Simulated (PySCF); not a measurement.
# C5H6Ge: core binding energies at several levels of theory, part 3 of 4

PySCF 2.14.0. Atoms count from 0.

## 7. Core-electron binding energies: HF, X2C

What the job is given:

```
{"job": {"kind": "xps", "xc": "HF"}, "charge": 0, "multiplicity": 1}
C      3.981493     0.461601     1.410218
C      2.891898     0.181747     0.945798
C      1.665097    -0.135255     0.423213
C      0.571500    -0.425479    -0.045814
Ge    -1.151486    -0.839743    -0.751079
C     -2.386834     0.588920    -0.279394
H      4.943720     0.706880     1.820656
H     -1.009634    -0.980863    -2.276609
H     -1.589963    -2.185806    -0.148270
H     -2.452641     0.685435     0.813322
H     -3.387690     0.371007    -0.679129
H     -2.036335     1.542806    -0.697830
```

Method: delta-SCF UKS HF, pcX-2 on the ionised atom, pcseg-1 elsewhere, spin-free X2C.

Output:

```text
ground state, core basis on atom 0 (C), 158 functions
  cycle   1  E = -2285.00519062  |g| = 3.98e-01
  cycle   2  E = -2285.06810721  |g| = 1.12e-01
  cycle   3  E = -2285.07273100  |g| = 5.76e-02
  cycle   4  E = -2285.07359510  |g| = 2.07e-02
  cycle   5  E = -2285.07370799  |g| = 2.64e-03
  cycle   6  E = -2285.07371128  |g| = 8.26e-04
  cycle   7  E = -2285.07371160  |g| = 2.79e-04
  E(ground) = -2285.07371160 Eh
hole in C 1s of atom 0
  cycle   1  E = -2273.80884047  |g| = 1.49e+00
  cycle   2  E = -2273.98916855  |g| = 1.04e+00
  cycle   3  E = -2274.37557638  |g| = 1.96e-01
  cycle   4  E = -2274.39548532  |g| = 5.03e-02
  cycle   5  E = -2274.39797020  |g| = 2.85e-02
  cycle   6  E = -2274.40015184  |g| = 2.61e-02
  cycle   7  E = -2274.40196251  |g| = 2.44e-02
  cycle   8  E = -2274.40603586  |g| = 2.24e-02
  cycle   9  E = -2274.41138308  |g| = 1.79e-02
  cycle  10  E = -2274.41264912  |g| = 1.73e-02
  cycle  11  E = -2274.41504648  |g| = 1.32e-02
  cycle  12  E = -2274.41716727  |g| = 6.45e-03
  cycle  13  E = -2274.41711661  |g| = 5.67e-03
  cycle  14  E = -2274.41696564  |g| = 5.77e-03
  cycle  15  E = -2274.41722044  |g| = 6.92e-04
  cycle  16  E = -2274.41722083  |g| = 6.57e-04
  cycle  17  E = -2274.41722199  |g| = 7.35e-05
  E(ion) = -2274.41722199 Eh   <S^2> = 1.6359   hole on atom = 1.000   binding energy = 289.978 eV
ground state, core basis on atom 1 (C), 158 functions
  cycle   1  E = -2285.07573133  |g| = 2.88e-02
  cycle   2  E = -2285.07582201  |g| = 1.12e-02
  cycle   3  E = -2285.07584425  |g| = 6.80e-03
  cycle   4  E = -2285.07585546  |g| = 6.83e-04
  cycle   5  E = -2285.07585560  |g| = 3.45e-04
  E(ground) = -2285.07585560 Eh
hole in C 1s of atom 1
  cycle   1  E = -2273.80518015  |g| = 1.50e+00
  cycle   2  E = -2274.01361579  |g| = 9.81e-01
  cycle   3  E = -2274.33734895  |g| = 2.42e-01
  cycle   4  E = -2274.36204147  |g| = 6.68e-02
  cycle   5  E = -2274.36502334  |g| = 2.89e-02
  cycle   6  E = -2274.36677398  |g| = 2.73e-02
  cycle   7  E = -2274.36902959  |g| = 2.71e-02
  cycle   8  E = -2274.37000439  |g| = 2.73e-02
  cycle   9  E = -2274.36658508  |g| = 2.61e-02
  cycle  10  E = -2274.35952126  |g| = 2.13e-02
[... 30 cycles left out ...]
  cycle  41  E = -2274.35472865  |g| = 1.53e-02
  cycle  42  E = -2274.35442957  |g| = 1.55e-02
  cycle  43  E = -2274.35451550  |g| = 1.59e-02
  cycle  44  E = -2274.35367528  |g| = 1.62e-02
  cycle  45  E = -2274.35490386  |g| = 1.58e-02
  cycle  46  E = -2274.35467051  |g| = 1.57e-02
  cycle  47  E = -2274.35457251  |g| = 1.58e-02
  cycle  48  E = -2274.35489487  |g| = 1.52e-02
  cycle  49  E = -2274.35492537  |g| = 1.37e-02
  cycle  50  E = -2274.36716032  |g| = 4.10e-02
hole again with damping 0.5
  cycle   1  E = -2273.80518015  |g| = 1.50e+00
  cycle   2  E = -2274.01361579  |g| = 9.81e-01
  cycle   3  E = -2274.35873952  |g| = 9.62e-02
  cycle   4  E = -2274.36236258  |g| = 4.63e-02
  cycle   5  E = -2274.36358278  |g| = 3.42e-02
  cycle   6  E = -2274.36547513  |g| = 2.82e-02
  cycle   7  E = -2274.36738325  |g| = 2.72e-02
  cycle   8  E = -2274.37030941  |g| = 2.73e-02
  cycle   9  E = -2274.36943525  |g| = 2.71e-02
  cycle  10  E = -2274.36480827  |g| = 2.49e-02
[... 60 cycles left out ...]
  cycle  71  E = -2274.35977426  |g| = 2.92e-02
  cycle  72  E = -2274.36047527  |g| = 3.18e-02
  cycle  73  E = -2274.34951965  |g| = 2.80e-02
  cycle  74  E = -2274.35853411  |g| = 2.58e-02
  cycle  75  E = -2274.36008112  |g| = 3.06e-02
  cycle  76  E = -2274.36000178  |g| = 3.08e-02
  cycle  77  E = -2274.36075330  |g| = 3.25e-02
  cycle  78  E = -2274.36118605  |g| = 3.33e-02
  cycle  79  E = -2274.36061285  |g| = 3.37e-02
  cycle  80  E = -2274.36054511  |g| = 3.35e-02
hole again, all orbitals by overlap
  cycle   1  E = -2273.80518015  |g| = 1.50e+00
  cycle   2  E = -2274.01361579  |g| = 9.81e-01
  cycle   3  E = -2274.35873952  |g| = 9.62e-02
  cycle   4  E = -2274.36236258  |g| = 4.63e-02
  cycle   5  E = -2274.36358278  |g| = 3.42e-02
  cycle   6  E = -2274.36547513  |g| = 2.82e-02
  cycle   7  E = -2274.36738325  |g| = 2.72e-02
  cycle   8  E = -2274.37030941  |g| = 2.73e-02
  cycle   9  E = -2274.36943525  |g| = 2.71e-02
  cycle  10  E = -2274.36480827  |g| = 2.49e-02
[... 60 cycles left out ...]
  cycle  71  E = -2274.35977426  |g| = 2.92e-02
  cycle  72  E = -2274.36047527  |g| = 3.18e-02
  cycle  73  E = -2274.34951965  |g| = 2.80e-02
  cycle  74  E = -2274.35853411  |g| = 2.58e-02
  cycle  75  E = -2274.36008112  |g| = 3.06e-02
  cycle  76  E = -2274.36000178  |g| = 3.08e-02
  cycle  77  E = -2274.36075330  |g| = 3.25e-02
  cycle  78  E = -2274.36118605  |g| = 3.33e-02
  cycle  79  E = -2274.36061285  |g| = 3.37e-02
  cycle  80  E = -2274.36054511  |g| = 3.35e-02
  E(ion) = -2274.36054511 Eh   <S^2> = 0.8972   hole on atom = 1.000   binding energy = 291.578 eV
ground state, core basis on atom 2 (C), 158 functions
  cycle   1  E = -2285.07576686  |g| = 3.18e-02
  cycle   2  E = -2285.07589442  |g| = 5.79e-03
  cycle   3  E = -2285.07590391  |g| = 2.81e-03
  cycle   4  E = -2285.07590596  |g| = 6.47e-04
  cycle   5  E = -2285.07590611  |g| = 3.87e-04
  E(ground) = -2285.07590611 Eh
hole in C 1s of atom 2
  cycle   1  E = -2273.81088628  |g| = 1.50e+00
  cycle   2  E = -2274.01712965  |g| = 1.00e+00
  cycle   3  E = -2274.35786312  |g| = 2.39e-01
  cycle   4  E = -2274.38215325  |g| = 7.05e-02
  cycle   5  E = -2274.38539151  |g| = 2.78e-02
  cycle   6  E = -2274.38726443  |g| = 2.55e-02
  cycle   7  E = -2274.38978827  |g| = 2.48e-02
  cycle   8  E = -2274.39260848  |g| = 2.46e-02
  cycle   9  E = -2274.39441000  |g| = 2.43e-02
  cycle  10  E = -2274.39744779  |g| = 2.38e-02
  cycle  11  E = -2274.40484732  |g| = 2.02e-02
  cycle  12  E = -2274.39680978  |g| = 5.71e-02
  cycle  13  E = -2274.40870843  |g| = 8.87e-03
  cycle  14  E = -2274.40793909  |g| = 1.40e-02
  cycle  15  E = -2274.40903558  |g| = 1.39e-03
  cycle  16  E = -2274.40903600  |g| = 1.57e-03
  cycle  17  E = -2274.40904713  |g| = 4.38e-04
  E(ion) = -2274.40904713 Eh   <S^2> = 1.7500   hole on atom = 1.000   binding energy = 290.260 eV
ground state, core basis on atom 3 (C), 158 functions
  cycle   1  E = -2285.07693848  |g| = 3.00e-02
  cycle   2  E = -2285.07702692  |g| = 1.34e-02
  cycle   3  E = -2285.07706074  |g| = 7.18e-03
  cycle   4  E = -2285.07707301  |g| = 5.40e-04
  cycle   5  E = -2285.07707310  |g| = 3.10e-04
  E(ground) = -2285.07707310 Eh
hole in C 1s of atom 3
  cycle   1  E = -2273.82954506  |g| = 1.50e+00
  cycle   2  E = -2273.94642941  |g| = 1.11e+00
  cycle   3  E = -2274.39912505  |g| = 2.17e-01
  cycle   4  E = -2274.42198611  |g| = 5.41e-02
  cycle   5  E = -2274.42450230  |g| = 2.98e-02
  cycle   6  E = -2274.42619188  |g| = 2.72e-02
  cycle   7  E = -2274.42836586  |g| = 2.58e-02
  cycle   8  E = -2274.43184017  |g| = 2.49e-02
  cycle   9  E = -2274.43753861  |g| = 2.20e-02
  cycle  10  E = -2274.44095322  |g| = 1.94e-02
  cycle  11  E = -2274.44464611  |g| = 1.51e-02
  cycle  12  E = -2274.44291882  |g| = 2.89e-02
  cycle  13  E = -2274.44637602  |g| = 6.35e-03
  cycle  14  E = -2274.44668995  |g| = 3.23e-03
  cycle  15  E = -2274.44674684  |g| = 1.80e-03
  cycle  16  E = -2274.44675571  |g| = 2.92e-04
  E(ion) = -2274.44675571 Eh   <S^2> = 1.7141   hole on atom = 1.000   binding energy = 289.266 eV
ground state, core basis on atom 5 (C), 158 functions
  cycle   1  E = -2285.07103225  |g| = 3.04e-02
  cycle   2  E = -2285.07116183  |g| = 9.47e-03
  cycle   3  E = -2285.07117900  |g| = 5.92e-03
  cycle   4  E = -2285.07118821  |g| = 9.33e-04
  cycle   5  E = -2285.07118852  |g| = 3.59e-04
  E(ground) = -2285.07118852 Eh
hole in C 1s of atom 5
  cycle   1  E = -2273.83501780  |g| = 1.49e+00
  cycle   2  E = -2274.19350064  |g| = 7.86e-01
  cycle   3  E = -2274.39872577  |g| = 9.93e-02
  cycle   4  E = -2274.40312409  |g| = 2.28e-02
  cycle   5  E = -2274.40367851  |g| = 1.70e-02
  cycle   6  E = -2274.40403660  |g| = 9.08e-03
  cycle   7  E = -2274.40423331  |g| = 2.94e-03
  cycle   8  E = -2274.40425384  |g| = 1.20e-03
  cycle   9  E = -2274.40425647  |g| = 6.26e-04
  cycle  10  E = -2274.40425768  |g| = 5.85e-04
  cycle  11  E = -2274.40425852  |g| = 5.82e-04
  cycle  12  E = -2274.40425857  |g| = 5.83e-04
  cycle  13  E = -2274.40425546  |g| = 5.43e-04
  cycle  14  E = -2274.40425152  |g| = 4.88e-04
  E(ion) = -2274.40425152 Eh   <S^2> = 0.7869   hole on atom = 1.000   binding energy = 290.262 eV
```

Wall time 2.8 min (1 thread of Arm Neoverse N1, shared host); peak memory 0.7 GiB.

Why it failed: The run did not converge. Numbers from the part that failed are no properties of the molecule.

## 8. Core-electron binding energies: SCAN, X2C

Same as in step 7 but for these lines:

```diff
@@ -1,2 +1,2 @@
-{"job": {"kind": "xps", "xc": "HF"}, "charge": 0, "multiplicity": 1}
+{"job": {"kind": "xps", "basis": "pcX-1"}, "charge": 0, "multiplicity": 1}
 C      3.981493     0.461601     1.410218
```

With the program's defaults for keys left out, this is: delta-SCF UKS SCAN, pcX-1 on the ionised atom, pcseg-1 elsewhere, spin-free X2C.

Output:

```text
ground state, core basis on atom 0 (C), 137 functions
  cycle   1  E = -2287.82501188  |g| = 5.20e-01
  cycle   2  E = -2287.77686805  |g| = 6.34e-01
  cycle   3  E = -2287.87773285  |g| = 2.60e-01
  cycle   4  E = -2287.89706360  |g| = 7.67e-02
  cycle   5  E = -2287.89876626  |g| = 2.55e-02
  cycle   6  E = -2287.89887098  |g| = 1.56e-02
  cycle   7  E = -2287.89893610  |g| = 3.97e-03
  cycle   8  E = -2287.89893939  |g| = 7.64e-04
  cycle   9  E = -2287.89894056  |g| = 2.02e-04
  E(ground) = -2288.03864816 Eh
hole in C 1s of atom 0
  cycle   1  E = -2276.63478302  |g| = 1.50e+00
  cycle   2  E = -2274.07953604  |g| = 2.35e+00
  cycle   3  E = -2276.70968568  |g| = 8.78e-01
  cycle   4  E = -2276.92857486  |g| = 6.84e-01
  cycle   5  E = -2277.18779251  |g| = 2.77e-01
  cycle   6  E = -2277.22648520  |g| = 6.30e-02
  cycle   7  E = -2277.22845241  |g| = 2.95e-02
  cycle   8  E = -2277.22910047  |g| = 1.21e-02
  cycle   9  E = -2277.22930442  |g| = 1.02e-02
  cycle  10  E = -2277.22954428  |g| = 5.79e-03
  cycle  11  E = -2277.22972466  |g| = 4.34e-03
  cycle  12  E = -2277.22978629  |g| = 2.77e-03
  cycle  13  E = -2277.22980770  |g| = 1.75e-03
  cycle  14  E = -2277.22981838  |g| = 8.43e-04
  cycle  15  E = -2277.22981976  |g| = 3.93e-04
  E(ion) = -2277.36866892 Eh   <S^2> = 0.8915   hole on atom = 1.000   binding energy = 290.345 eV
ground state, core basis on atom 1 (C), 137 functions
  cycle   1  E = -2287.89756548  |g| = 6.30e-02
  cycle   2  E = -2287.88897251  |g| = 1.82e-01
  cycle   3  E = -2287.89845354  |g| = 1.85e-02
  cycle   4  E = -2287.89852970  |g| = 1.15e-02
  cycle   5  E = -2287.89856216  |g| = 5.00e-03
  cycle   6  E = -2287.89856884  |g| = 4.70e-04
  E(ground) = -2288.03852018 Eh
hole in C 1s of atom 1
  cycle   1  E = -2276.62324136  |g| = 1.51e+00
  cycle   2  E = -2270.92558757  |g| = 2.84e+00
  cycle   3  E = -2276.01075619  |g| = 1.15e+00
  cycle   4  E = -2276.79331308  |g| = 8.00e-01
  cycle   5  E = -2277.10148880  |g| = 3.73e-01
  cycle   6  E = -2277.17562162  |g| = 1.66e-01
  cycle   7  E = -2277.19043169  |g| = 7.48e-02
  cycle   8  E = -2277.19335823  |g| = 3.31e-02
  cycle   9  E = -2277.19421723  |g| = 1.27e-02
  cycle  10  E = -2277.19472838  |g| = 1.06e-02
  cycle  11  E = -2277.19522903  |g| = 8.23e-03
  cycle  12  E = -2277.19562753  |g| = 5.34e-03
  cycle  13  E = -2277.19574333  |g| = 3.34e-03
  cycle  14  E = -2277.19579230  |g| = 1.70e-03
  cycle  15  E = -2277.19580353  |g| = 9.69e-04
  cycle  16  E = -2277.19580751  |g| = 5.46e-04
  cycle  17  E = -2277.19580828  |g| = 1.76e-04
  E(ion) = -2277.33442257 Eh   <S^2> = 0.9670   hole on atom = 1.000   binding energy = 291.273 eV
ground state, core basis on atom 2 (C), 137 functions
  cycle   1  E = -2287.89773227  |g| = 4.43e-02
  cycle   2  E = -2287.89577798  |g| = 9.37e-02
  cycle   3  E = -2287.89786792  |g| = 3.02e-02
  cycle   4  E = -2287.89817408  |g| = 4.95e-03
  cycle   5  E = -2287.89817990  |g| = 2.88e-03
  cycle   6  E = -2287.89818020  |g| = 7.66e-04
  cycle   7  E = -2287.89818181  |g| = 1.69e-04
  E(ground) = -2288.03826509 Eh
hole in C 1s of atom 2
  cycle   1  E = -2276.62811133  |g| = 1.51e+00
  cycle   2  E = -2274.10662955  |g| = 2.49e+00
  cycle   3  E = -2276.86097469  |g| = 7.29e-01
  cycle   4  E = -2276.59820032  |g| = 9.39e-01
  cycle   5  E = -2277.12646626  |g| = 3.55e-01
  cycle   6  E = -2277.20228900  |g| = 1.22e-01
  cycle   7  E = -2277.20719168  |g| = 7.22e-02
  cycle   8  E = -2277.21053026  |g| = 1.94e-02
  cycle   9  E = -2277.21096190  |g| = 1.18e-02
  cycle  10  E = -2277.21139419  |g| = 8.92e-03
  cycle  11  E = -2277.21194221  |g| = 6.56e-03
  cycle  12  E = -2277.21213796  |g| = 4.67e-03
  cycle  13  E = -2277.21225232  |g| = 2.65e-03
  cycle  14  E = -2277.21229528  |g| = 1.45e-03
  cycle  15  E = -2277.21229773  |g| = 1.07e-03
  cycle  16  E = -2277.21230153  |g| = 4.01e-04
  E(ion) = -2277.35102574 Eh   <S^2> = 0.9447   hole on atom = 1.000   binding energy = 290.815 eV
ground state, core basis on atom 3 (C), 137 functions
  cycle   1  E = -2287.89684081  |g| = 6.61e-02
  cycle   2  E = -2287.88730378  |g| = 1.96e-01
  cycle   3  E = -2287.89777840  |g| = 1.78e-02
  cycle   4  E = -2287.89784904  |g| = 1.16e-02
  cycle   5  E = -2287.89788433  |g| = 4.40e-03
  cycle   6  E = -2287.89788777  |g| = 6.91e-04
  cycle   7  E = -2287.89789033  |g| = 1.75e-04
  E(ground) = -2288.03749013 Eh
hole in C 1s of atom 3
  cycle   1  E = -2276.64100037  |g| = 1.52e+00
  cycle   2  E = -2273.91119871  |g| = 2.53e+00
  cycle   3  E = -2276.55785564  |g| = 1.05e+00
  cycle   4  E = -2277.07211406  |g| = 5.02e-01
  cycle   5  E = -2277.12641412  |g| = 4.57e-01
  cycle   6  E = -2277.23388223  |g| = 1.19e-01
  cycle   7  E = -2277.23979929  |g| = 6.18e-02
  cycle   8  E = -2277.24192484  |g| = 1.19e-02
  cycle   9  E = -2277.24234512  |g| = 9.74e-03
  cycle  10  E = -2277.24276167  |g| = 7.56e-03
  cycle  11  E = -2277.24305447  |g| = 5.91e-03
  cycle  12  E = -2277.24318020  |g| = 3.85e-03
  cycle  13  E = -2277.24322360  |g| = 1.62e-03
  cycle  14  E = -2277.24323166  |g| = 9.05e-04
  cycle  15  E = -2277.24323363  |g| = 2.74e-04
  E(ion) = -2277.38182328 Eh   <S^2> = 0.9465   hole on atom = 1.000   binding energy = 289.955 eV
ground state, core basis on atom 5 (C), 137 functions
  cycle   1  E = -2287.89500050  |g| = 5.03e-02
  cycle   2  E = -2287.89050629  |g| = 1.31e-01
  cycle   3  E = -2287.89540749  |g| = 2.70e-02
  cycle   4  E = -2287.89562270  |g| = 5.89e-03
  cycle   5  E = -2287.89562407  |g| = 5.63e-03
  cycle   6  E = -2287.89563515  |g| = 7.04e-04
  cycle   7  E = -2287.89563365  |g| = 1.23e-04
  E(ground) = -2288.03488440 Eh
hole in C 1s of atom 5
  cycle   1  E = -2276.64722753  |g| = 1.50e+00
  cycle   2  E = -2274.52437711  |g| = 2.21e+00
  cycle   3  E = -2276.90017347  |g| = 6.63e-01
  cycle   4  E = -2276.79916790  |g| = 7.98e-01
  cycle   5  E = -2277.18937361  |g| = 2.23e-01
  cycle   6  E = -2277.20663200  |g| = 1.66e-01
  cycle   7  E = -2277.22001756  |g| = 7.25e-02
  cycle   8  E = -2277.22267167  |g| = 1.09e-02
  cycle   9  E = -2277.22274806  |g| = 3.63e-03
  cycle  10  E = -2277.22275580  |g| = 2.46e-03
  cycle  11  E = -2277.22276167  |g| = 9.30e-04
  cycle  12  E = -2277.22276421  |g| = 5.72e-04
  cycle  13  E = -2277.22276577  |g| = 4.54e-04
  E(ion) = -2277.36154902 Eh   <S^2> = 0.7685   hole on atom = 1.000   binding energy = 290.436 eV
```

Wall time 48 s (1 thread of Arm Neoverse N1, shared host); peak memory 0.61 GiB.

The holes in one table. −ε is the ground-state orbital energy:

```tsv
hole	stands for	environment	ΔSCF (eV)	−ε (eV)	⟨S²⟩
C1s on C0	C0	terminal alkyne carbon	290.34 (doubtful)	274.1	0.892
C1s on C1	C1	alkyne carbon	291.27 (doubtful)	274.4	0.967
C1s on C2	C2	alkyne carbon	290.81 (doubtful)	274.3	0.945
C1s on C3	C3	alkyne carbon	289.96 (doubtful)	273.9	0.947
C1s on C5	C5	methyl carbon bonded to Ge	290.44	273.7	0.768
```

Doubtful: the ion did not converge, its hole moved, or its ⟨S²⟩ is well above 0.75.

(Continued in part 4 of 4.)
